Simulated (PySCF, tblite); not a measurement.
# C₂H₁₄BN₂OSi−, an ion with solvent molecules: infrared bands, interaction energy, NMR shifts, core binding energies and electronic excitations

What infrared bands, interaction energy, NMR shifts, core binding energies and electronic excitations should one expect for `CN[BH2-]N[SiH3]` with `CO`?

Programs: tblite 0.8.0 and PySCF 2.14.0. All values are calculated, for the isolated system unless a continuum is named. Atoms count from 0, parts from 1.

### 1 The system as given

21 atoms, charge -1, multiplicity 1; geometry: rigid parts in contact. Parts: 1 = atoms 0–14, `CN[BH2-]N[SiH3]`, charge -1; 2 = atoms 15–20, `CO`, charge 0.

### 2 Bringing the parts together with GFN2-xTB

The job: settings as JSON, then the geometry in Å.

```
{"job": {"kind": "dock", "xc": "GFN2-xTB", "basis": "xTB"}, "charge": -1, "multiplicity": 1, "parts": [{"atoms": "0-14", "charge": -1, "multiplicity": 1}, {"atoms": "15-20", "charge": 0, "multiplicity": 1}]}
C     -2.001191    -0.265706    -0.082177
N     -1.141810     0.774672    -0.573282
B      0.161332     0.315325    -1.256791
N      1.061419    -0.539074    -0.280058
Si     1.813263     0.021391     1.109802
H     -2.231154    -0.941184    -0.910082
H     -1.574460    -0.882453     0.737783
H     -2.951880     0.150200     0.292798
H     -0.909559     1.394889     0.197705
H     -0.114395    -0.390243    -2.209504
H      0.788656     1.301651    -1.575748
H      0.738722    -1.495205    -0.245998
H      1.021204     0.594283     2.246005
H      2.800043     1.071838     0.794889
H      2.539812    -1.110383     1.754657
C     -3.096098     4.086847    -1.845200
O     -2.006727     3.697407    -1.045698
H     -3.247179     5.149543    -1.665668
H     -4.010240     3.547019    -1.575076
H     -2.893517     3.932900    -2.910726
H     -1.840826     2.758358    -1.177995
```

Level: GFN2-xTB search for minima from random contacts, gas phase.

Launch:

```console
$ OMP_NUM_THREADS=1 python cluster_run.py task.json out
```

The driver reads the jobs from task.json and runs them one after another.

What it wrote:

```text
step      E/eV     max force
  0    -667.45984    0.741
  1    -667.47022    0.284
  2    -667.47357    0.245
  3    -667.48096    0.177
  4    -667.48317    0.181
  5    -667.48778    0.148
  6    -667.49063    0.145
  7    -667.49369    0.132
  8    -667.49681    0.161
  9    -667.50117    0.193
 10    -667.50646    0.188
 11    -667.51290    0.194
 12    -667.52075    0.235
 13    -667.53107    0.315
 14    -667.54413    0.400
 15    -667.55903    0.347
 16    -667.57392    0.373
 17    -667.58747    0.343
 18    -667.59935    0.282
 19    -667.60843    0.224
 20    -667.61513    0.204
 21    -667.62147    0.180
 22    -667.62866    0.223
 23    -667.63680    0.259
 24    -667.64483    0.241
 25    -667.65110    0.252
 26    -667.65759    0.223
 27    -667.66421    0.201
 28    -667.67362    0.185
 29    -667.67925    0.182
 30    -667.68632    0.198
 31    -667.69224    0.172
 32    -667.69793    0.140
 33    -667.70239    0.154
 34    -667.70619    0.126
 35    -667.70893    0.112
 36    -667.71107    0.109
 37    -667.71336    0.135
 38    -667.71688    0.172
 39    -667.72219    0.213
 40    -667.72738    0.177
 41    -667.73025    0.105
 42    -667.73231    0.111
 43    -667.73443    0.108
 44    -667.73855    0.166
 45    -667.74255    0.152
 46    -667.74565    0.097
 47    -667.74732    0.098
 48    -667.74870    0.085
 49    -667.75005    0.082
 50    -667.75241    0.085
 51    -667.75333    0.080
 52    -667.75464    0.082
 53    -667.75593    0.082
 54    -667.75777    0.112
 55    -667.75971    0.135
 56    -667.76177    0.108
 57    -667.76358    0.091
 58    -667.76544    0.091
 59    -667.76752    0.130
 60    -667.77015    0.142
 61    -667.77281    0.109
 62    -667.77532    0.111
 63    -667.77731    0.086
 64    -667.77914    0.111
 65    -667.78088    0.098
 66    -667.78246    0.085
 67    -667.78366    0.077
 68    -667.78457    0.072
 69    -667.78543    0.069
 70    -667.78652    0.073
 71    -667.78779    0.078
 72    -667.78899    0.073
 73    -667.78998    0.073
 74    -667.79092    0.078
 75    -667.79204    0.081
 76    -667.79341    0.078
 77    -667.79495    0.097
 78    -667.79650    0.101
 79    -667.79784    0.073
 80    -667.79904    0.081
 81    -667.80017    0.076
 82    -667.80157    0.085
 83    -667.80273    0.075
 84    -667.80415    0.094
 85    -667.80544    0.080
 86    -667.80661    0.094
 87    -667.80764    0.080
 88    -667.80862    0.074
 89    -667.80951    0.081
 90    -667.81034    0.069
 91    -667.81114    0.078
 92    -667.81197    0.068
 93    -667.81281    0.071
 94    -667.81364    0.071
 95    -667.81442    0.069
 96    -667.81521    0.073
 97    -667.81610    0.092
 98    -667.81730    0.104
 99    -667.81872    0.094
100    -667.82016    0.080
101    -667.82133    0.084
102    -667.82240    0.086
103    -667.82341    0.083
104    -667.82462    0.080
105    -667.82574    0.074
106    -667.82656    0.071
107    -667.82711    0.050
108    -667.82762    0.041
109    -667.82808    0.044
110    -667.82846    0.046
111    -667.82876    0.031
112    -667.82898    0.032
113    -667.82918    0.029
114    -667.82937    0.032
115    -667.82955    0.032
116    -667.82974    0.036
117    -667.82993    0.036
118    -667.83012    0.034
119    -667.83032    0.031
120    -667.83055    0.033
121    -667.83078    0.027
122    -667.83098    0.031
123    -667.83114    0.032
124    -667.83129    0.036
125    -667.83143    0.026
126    -667.83156    0.026
127    -667.83165    0.021
128    -667.83172    0.019
129    -667.83180    0.016
130    -667.83189    0.023
131    -667.83200    0.024
132    -667.83211    0.028
133    -667.83221    0.025
134    -667.83232    0.026
135    -667.83244    0.025
136    -667.83259    0.040
137    -667.83278    0.050
138    -667.83300    0.040
139    -667.83321    0.026
140    -667.83337    0.023
141    -667.83350    0.030
142    -667.83361    0.036
143    -667.83374    0.033
144    -667.83393    0.042
145    -667.83415    0.039
146    -667.83437    0.041
147    -667.83456    0.040
148    -667.83474    0.035
149    -667.83496    0.048
150    -667.83524    0.044
151    -667.83553    0.045
152    -667.83577    0.042
153    -667.83599    0.041
154    -667.83620    0.045
155    -667.83643    0.036
156    -667.83665    0.048
157    -667.83691    0.061
158    -667.83729    0.061
159    -667.83782    0.061
160    -667.83832    0.048
161    -667.83860    0.032
162    -667.83863    0.069
163    -667.83882    0.022
164    -667.83888    0.018
165    -667.83897    0.012

distinct minima (kcal/mol above the lowest): 0.00 3.44 5.17 5.95
binding energy -16.957 kcal/mol
```

Relaxation path:

```csv
step,energy from step 0 (eV),largest force (eV/Å)
0,0.0000,0.7416
6,-0.0308,0.1453
12,-0.0609,0.2345
18,-0.1395,0.2817
24,-0.1850,0.2414
30,-0.2265,0.1978
36,-0.2512,0.1096
42,-0.2725,0.1108
48,-0.2889,0.0851
54,-0.2979,0.1114
60,-0.3103,0.1418
66,-0.3226,0.0849
72,-0.3292,0.0735
78,-0.3367,0.1010
84,-0.3443,0.0937
90,-0.3505,0.0685
96,-0.3554,0.0724
102,-0.3626,0.0857
108,-0.3678,0.0405
114,-0.3695,0.0316
120,-0.3707,0.0333
126,-0.3717,0.0256
132,-0.3723,0.0285
138,-0.3732,0.0405
144,-0.3741,0.0427
150,-0.3754,0.0441
156,-0.3768,0.0477
162,-0.3788,0.0684
165,-0.3791,0.0127
```

Close pairs (by a distance rule), those that changed most:

```csv
bond,before (Å),after (Å),change (Å)
O16–H20,0.963,1.033,+0.070
N1–B2,1.542,1.561,+0.019
B2–N3,1.579,1.563,-0.016
C15–O16,1.406,1.391,-0.015
C0–N1,1.436,1.445,+0.009
C15–H17,1.088,1.096,+0.008
C0–H6,1.111,1.104,-0.007
C15–H18,1.095,1.102,+0.007
```

Contacts between the parts in the structure taken on (a selection, picked against the atoms' radii; other short pairs can be missing):

```csv
atoms,distance (Å),kind (by distance and angle),angle (°)
H20···N1,1.60,hydrogen bond,177
```

Minima and a leading contact of each: 0.00 kcal/mol, H20···N1 1.60 Å (hydrogen bond); 3.44 kcal/mol, H20···N3 1.77 Å (hydrogen bond); 5.17 kcal/mol, H19···N1 2.23 Å (weak hydrogen bond); 5.95 kcal/mol, B2···H20 2.41 Å (inside the van der Waals sum).

### 3 Harmonic vibrations: GFN2-xTB

The job: settings as JSON, then the geometry in Å.

```
{"job": {"kind": "ir", "xc": "GFN2-xTB", "basis": "xTB"}, "charge": -1, "multiplicity": 1, "parts": [{"atoms": "0-14", "charge": -1, "multiplicity": 1}, {"atoms": "15-20", "charge": 0, "multiplicity": 1}]}
C     -2.048989     0.262649     0.249822
N     -1.136216     1.338650    -0.061547
B     -0.006379     0.980714    -1.077417
N      0.843393    -0.222562    -0.555013
Si     1.787997    -0.234509     0.834592
H     -2.516910    -0.070557    -0.678953
H     -1.561246    -0.613156     0.712328
H     -2.839102     0.604423     0.932156
H     -0.695327     1.648304     0.799036
H     -0.512485     0.658164    -2.132180
H      0.713192     1.945249    -1.180159
H      0.425535    -1.104901    -0.809498
H      1.179943     0.098537     2.159922
H      2.933934     0.687386     0.718255
H      2.316407    -1.611506     1.025774
C     -2.789837     3.232860    -2.178344
O     -2.638648     3.366099    -0.801600
H     -3.214518     4.164411    -2.570555
H     -3.476944     2.410032    -2.434242
H     -1.832918     3.039790    -2.674536
H     -2.025466     2.591999    -0.498206
```

Method: GFN2-xTB harmonic vibrations, gas phase.

What it wrote:

```text
mode    cm-1     km/mol
  1      21.6      5.74
  2      48.9      2.72
  3      58.6      1.13
  4      75.1      4.71
  5     108.4      0.97
  6     113.9      0.80
  7     127.9      2.59
  8     191.2      1.78
  9     206.3      3.31
 10     219.7      0.23
 11     285.1     43.41
 12     324.2     10.30
 13     381.7     72.57
 14     481.0     48.39
 15     594.4     55.29
 16     598.2     70.84
 17     722.4     48.76
 18     750.9    303.85
 19     791.7    231.85
 20     825.9     95.78
 21     871.0    203.99
 22     874.8    315.38
 23     903.0     39.07
 24     965.8     80.17
 25     981.8     65.82
 26    1042.4    352.52
 27    1087.3     51.60
 28    1092.4     51.18
 29    1115.0     36.58
 30    1124.4    188.33
 31    1138.7     52.06
 32    1148.9     93.94
 33    1152.9      6.59
 34    1205.1    138.55
 35    1232.1    203.79
 36    1371.3     28.13
 37    1407.5     23.32
 38    1414.7     13.58
 39    1447.1     98.28
 40    1494.9      3.12
 41    1501.9      1.72
 42    1513.5      1.20
 43    1522.1      4.96
 44    1933.2    617.93
 45    2012.2    643.21
 46    2121.2    363.09
 47    2191.7   1430.69
 48    2226.7   1436.71
 49    2298.6   1169.20
 50    2793.4    107.46
 51    2830.8    124.79
 52    2882.9    140.15
 53    2918.2     82.24
 54    2932.2     55.86
 55    2973.3     66.62
 56    3361.1     43.34
 57    3436.7     27.26
```

The strongest bands and the atoms that carry them:

```csv
cm⁻¹,km/mol,atoms
1933,617.9,H12 87 %
2012,643.2,H14 88 %
2121,363.1,H13 92 %
2192,1430.7,"H20 52 %, H9 41 %"
2227,1436.7,"H9 38 %, H20 27 %, H10 26 %"
2299,1169.2,"H10 67 %, H9 15 %, H20 12 %"
```

Strongest bands of the parts alone (cm⁻¹, km/mol): part 1: 1899 (655), 1975 (580), 2173 (574); part 2: 373 (152), 1031 (86), 2919 (68).

On forming the cluster at 298.15 K and 1 atm (harmonic, kcal/mol): zero-point energy +0.88, all enthalpy terms beyond the electronic energy +0.89, −TΔS +10.53.

### 4 Interaction energy: PBE0-D3(BJ)/def2-SVP

Settings changed since step 3:

```diff
@@ -1,2 +1,2 @@
-{"job": {"kind": "ir", "xc": "GFN2-xTB", "basis": "xTB"}, "charge": -1, "multiplicity": 1, "parts": [{"atoms": "0-14", "charge": -1, "multiplicity": 1}, {"atoms": "15-20", "charge": 0, "multiplicity": 1}]}
+{"job": {"kind": "inter", "xc": "PBE0", "basis": "def2-SVP", "disp": "d3bj", "pairs": false}, "charge": -1, "multiplicity": 1, "parts": [{"atoms": "0-14", "charge": -1, "multiplicity": 1}, {"atoms": "15-20", "charge": 0, "multiplicity": 1}]}
 C     -2.048989     0.262649     0.249822
```

With the program's defaults for keys left out, this is: PBE0-D3(BJ)/def2-SVP interaction energy, counterpoise and uncorrected, gas phase.

What it wrote:

```text
part 1, own basis, geometry of the cluster
coarse grid: 12120 points
cycle   1  E = -467.2838099943  dE =  1.619e-01  |g| = 6.642e-01  |ddm| = 3.576e+00
cycle   2  E = -467.1203891263  dE =  1.634e-01  |g| = 1.063e+00  |ddm| = 3.181e+00
cycle   3  E = -467.4093463098  dE = -2.890e-01  |g| = 9.790e-02  |ddm| = 2.122e+00
cycle   4  E = -467.4112710722  dE = -1.925e-03  |g| = 4.725e-02  |ddm| = 1.473e-01
cycle   5  E = -467.4117573417  dE = -4.863e-04  |g| = 1.461e-02  |ddm| = 6.377e-02
cycle   6  E = -467.4118039616  dE = -4.662e-05  |g| = 3.143e-03  |ddm| = 1.724e-02
cycle   7  E = -467.4118062787  dE = -2.317e-06  |g| = 5.941e-04  |ddm| = 3.808e-03
final grid: 110048 points
cycle   8  E = -467.4652238966  dE = -2.666e-05  |g| = 8.329e-03  |ddm| = 2.730e-02
cycle   9  E = -467.4652077984  dE =  1.610e-05  |g| = 1.175e-02  |ddm| = 2.743e-02
cycle  10  E = -467.4652412702  dE = -3.347e-05  |g| = 1.056e-03  |ddm| = 1.597e-02
cycle  11  E = -467.4652415328  dE = -2.626e-07  |g| = 1.941e-04  |ddm| = 1.166e-03
cycle  12  E = -467.4652415405  dE = -7.747e-09  |g| = 7.727e-05  |ddm| = 2.731e-04
cycle  13  E = -467.4652415418  dE = -1.270e-09  |g| = 2.345e-05  |ddm| = 9.355e-05
cycle  14  E = -467.4652415419  dE = -1.234e-10  |g| = 4.388e-06  |ddm| = 3.206e-05
converged SCF energy = -467.4652415419

part 2, own basis, geometry of the cluster
coarse grid: 4656 points
cycle   1  E = -115.4091272104  dE =  4.370e-02  |g| = 5.686e-01  |ddm| = 2.139e+00
cycle   2  E = -115.3527104655  dE =  5.642e-02  |g| = 7.951e-01  |ddm| = 1.050e+00
cycle   3  E = -115.4723570844  dE = -1.196e-01  |g| = 3.915e-02  |ddm| = 6.353e-01
cycle   4  E = -115.4726181037  dE = -2.610e-04  |g| = 1.546e-02  |ddm| = 3.530e-02
cycle   5  E = -115.4726733586  dE = -5.525e-05  |g| = 3.924e-03  |ddm| = 1.518e-02
cycle   6  E = -115.4726768393  dE = -3.481e-06  |g| = 2.220e-04  |ddm| = 3.080e-03
final grid: 43904 points
cycle   7  E = -115.4935907223  dE = -1.074e-05  |g| = 6.878e-03  |ddm| = 1.293e-02
cycle   8  E = -115.4935840947  dE =  6.628e-06  |g| = 9.121e-03  |ddm| = 1.042e-02
cycle   9  E = -115.4936003386  dE = -1.624e-05  |g| = 6.211e-04  |ddm| = 6.016e-03
cycle  10  E = -115.4936004242  dE = -8.566e-08  |g| = 7.023e-05  |ddm| = 5.644e-04
cycle  11  E = -115.4936004253  dE = -1.010e-09  |g| = 9.459e-06  |ddm| = 5.786e-05
cycle  12  E = -115.4936004253  dE = -1.950e-11  |g| = 1.335e-06  |ddm| = 1.111e-05
converged SCF energy = -115.4936004253

part 1, own basis, relaxed alone
coarse grid: 12120 points
cycle   1  E = -467.2871401201  dE =  1.623e-01  |g| = 6.621e-01  |ddm| = 3.574e+00
cycle   2  E = -467.1262823767  dE =  1.609e-01  |g| = 1.057e+00  |ddm| = 3.104e+00
cycle   3  E = -467.4116817732  dE = -2.854e-01  |g| = 9.940e-02  |ddm| = 2.061e+00
cycle   4  E = -467.4136564913  dE = -1.975e-03  |g| = 4.849e-02  |ddm| = 1.498e-01
cycle   5  E = -467.4141676792  dE = -5.112e-04  |g| = 1.463e-02  |ddm| = 6.397e-02
cycle   6  E = -467.4142145975  dE = -4.692e-05  |g| = 2.978e-03  |ddm| = 1.690e-02
cycle   7  E = -467.4142166919  dE = -2.094e-06  |g| = 5.842e-04  |ddm| = 3.700e-03
final grid: 110048 points
cycle   8  E = -467.4666816096  dE = -2.475e-05  |g| = 7.869e-03  |ddm| = 2.701e-02
cycle   9  E = -467.4666676554  dE =  1.395e-05  |g| = 1.102e-02  |ddm| = 2.547e-02
cycle  10  E = -467.4666972331  dE = -2.958e-05  |g| = 9.729e-04  |ddm| = 1.495e-02
cycle  11  E = -467.4666974546  dE = -2.215e-07  |g| = 1.986e-04  |ddm| = 1.100e-03
cycle  12  E = -467.4666974626  dE = -8.000e-09  |g| = 7.601e-05  |ddm| = 2.551e-04
cycle  13  E = -467.4666974639  dE = -1.224e-09  |g| = 2.155e-05  |ddm| = 8.939e-05
cycle  14  E = -467.4666974640  dE = -1.056e-10  |g| = 4.372e-06  |ddm| = 2.791e-05
converged SCF energy = -467.4666974640

part 2, own basis, relaxed alone
coarse grid: 4656 points
cycle   1  E = -115.4148186972  dE =  6.789e-02  |g| = 5.714e-01  |ddm| = 2.151e+00
cycle   2  E = -115.3672419288  dE =  4.758e-02  |g| = 7.680e-01  |ddm| = 1.016e+00
cycle   3  E = -115.4765360188  dE = -1.093e-01  |g| = 4.013e-02  |ddm| = 6.058e-01
cycle   4  E = -115.4768163875  dE = -2.804e-04  |g| = 1.595e-02  |ddm| = 3.706e-02
cycle   5  E = -115.4768764431  dE = -6.006e-05  |g| = 3.534e-03  |ddm| = 1.533e-02
cycle   6  E = -115.4768792249  dE = -2.782e-06  |g| = 1.856e-04  |ddm| = 2.734e-03
final grid: 43904 points
cycle   7  E = -115.4981302124  dE = -9.845e-06  |g| = 6.593e-03  |ddm| = 1.330e-02
cycle   8  E = -115.4981248097  dE =  5.403e-06  |g| = 8.514e-03  |ddm| = 1.006e-02
cycle   9  E = -115.4981393623  dE = -1.455e-05  |g| = 5.745e-04  |ddm| = 5.657e-03
cycle  10  E = -115.4981394333  dE = -7.100e-08  |g| = 6.361e-05  |ddm| = 5.175e-04
cycle  11  E = -115.4981394341  dE = -7.931e-10  |g| = 8.180e-06  |ddm| = 4.817e-05
converged SCF energy = -115.4981394341

cluster
final grid: 153952 points
cycle   1  E = -582.9969696291  dE = -3.702e-02  |g| = 5.800e-02  |ddm| = 1.124e+00
cycle   2  E = -582.9974502919  dE = -4.807e-04  |g| = 5.304e-02  |ddm| = 1.847e-01
cycle   3  E = -582.9980573915  dE = -6.071e-04  |g| = 1.641e-02  |ddm| = 7.757e-02
cycle   4  E = -582.9981162236  dE = -5.883e-05  |g| = 3.497e-03  |ddm| = 2.119e-02
cycle   5  E = -582.9981187108  dE = -2.487e-06  |g| = 1.626e-03  |ddm| = 5.349e-03
cycle   6  E = -582.9981192515  dE = -5.407e-07  |g| = 3.239e-04  |ddm| = 1.784e-03
cycle   7  E = -582.9981192740  dE = -2.249e-08  |g| = 7.214e-05  |ddm| = 3.893e-04
cycle   8  E = -582.9981192751  dE = -1.104e-09  |g| = 3.183e-05  |ddm| = 1.084e-04
cycle   9  E = -582.9981192753  dE = -2.178e-10  |g| = 7.887e-06  |ddm| = 3.664e-05
converged SCF energy = -582.9981192753

part 1 in the basis of the cluster
final grid: 153952 points
cycle   1  E = -467.4696174122  dE = -4.378e-03  |g| = 1.931e-02  |ddm| = 6.389e-01
cycle   2  E = -467.4696670669  dE = -4.965e-05  |g| = 2.220e-02  |ddm| = 8.052e-02
cycle   3  E = -467.4697809922  dE = -1.139e-04  |g| = 3.997e-03  |ddm| = 3.006e-02
cycle   4  E = -467.4697853699  dE = -4.378e-06  |g| = 8.788e-04  |ddm| = 8.406e-03
cycle   5  E = -467.4697855890  dE = -2.191e-07  |g| = 1.487e-04  |ddm| = 1.491e-03
cycle   6  E = -467.4697855947  dE = -5.616e-09  |g| = 5.269e-05  |ddm| = 2.484e-04
cycle   7  E = -467.4697855954  dE = -7.039e-10  |g| = 1.795e-05  |ddm| = 8.978e-05
converged SCF energy = -467.4697855954

part 2 in the basis of the cluster
final grid: 153952 points
cycle   1  E = -115.4964101678  dE = -2.815e-03  |g| = 1.131e-02  |ddm| = 4.642e-01
cycle   2  E = -115.4964098335  dE =  3.343e-07  |g| = 1.437e-02  |ddm| = 3.052e-02
cycle   3  E = -115.4964479745  dE = -3.814e-05  |g| = 1.199e-03  |ddm| = 1.174e-02
cycle   4  E = -115.4964482493  dE = -2.748e-07  |g| = 4.680e-04  |ddm| = 1.827e-03
cycle   5  E = -115.4964483031  dE = -5.376e-08  |g| = 6.671e-05  |ddm| = 4.450e-04
cycle   6  E = -115.4964483041  dE = -9.931e-10  |g| = 6.110e-06  |ddm| = 5.765e-05
converged SCF energy = -115.4964483041

Interaction energy (kcal/mol)
  counterpoise      -21.940
  uncorrected       -26.583
  dispersion part    -1.932
  deformation         3.688
  binding           -18.253

Decomposition of the uncorrected value (kcal/mol)
  electrostatic     -32.211
  Pauli              31.511
  orbital           -23.952
  dispersion         -1.932

Charge of each part in the cluster: -0.911 -0.089
```

Run time: 64 s. Hardware: 1 thread of Arm Neoverse N1, shared host; peak memory 0.59 GiB.

Contacts at this geometry (a selection, picked against the atoms' radii; other short pairs can be missing):

```csv
atoms,distance (Å),kind (by distance and angle),angle (°)
H20···N1,1.60,hydrogen bond,177
```

The decomposition goes in steps from the parts' own densities: electrostatics between them unchanged, then the rise on making their orbitals orthogonal (called Pauli here; it holds the exchange-correlation between the parts too, so it can be small or negative at long range), then orbital relaxation, then the dispersion term. Charges of the parts share the cluster's density out in proportion to the parts' own densities.

The SCF energies in the log hold no dispersion term; the tabulated energies do.

The parts:

```csv
part,SMILES,deformation (kcal/mol),HOMO alone (eV),charge in the cluster (e)
1,CN[BH2-]N[SiH3],0.84,-0.67,-0.911
2,CO,2.85,-7.54,-0.089
```

(Continued in part 2 of 4.)
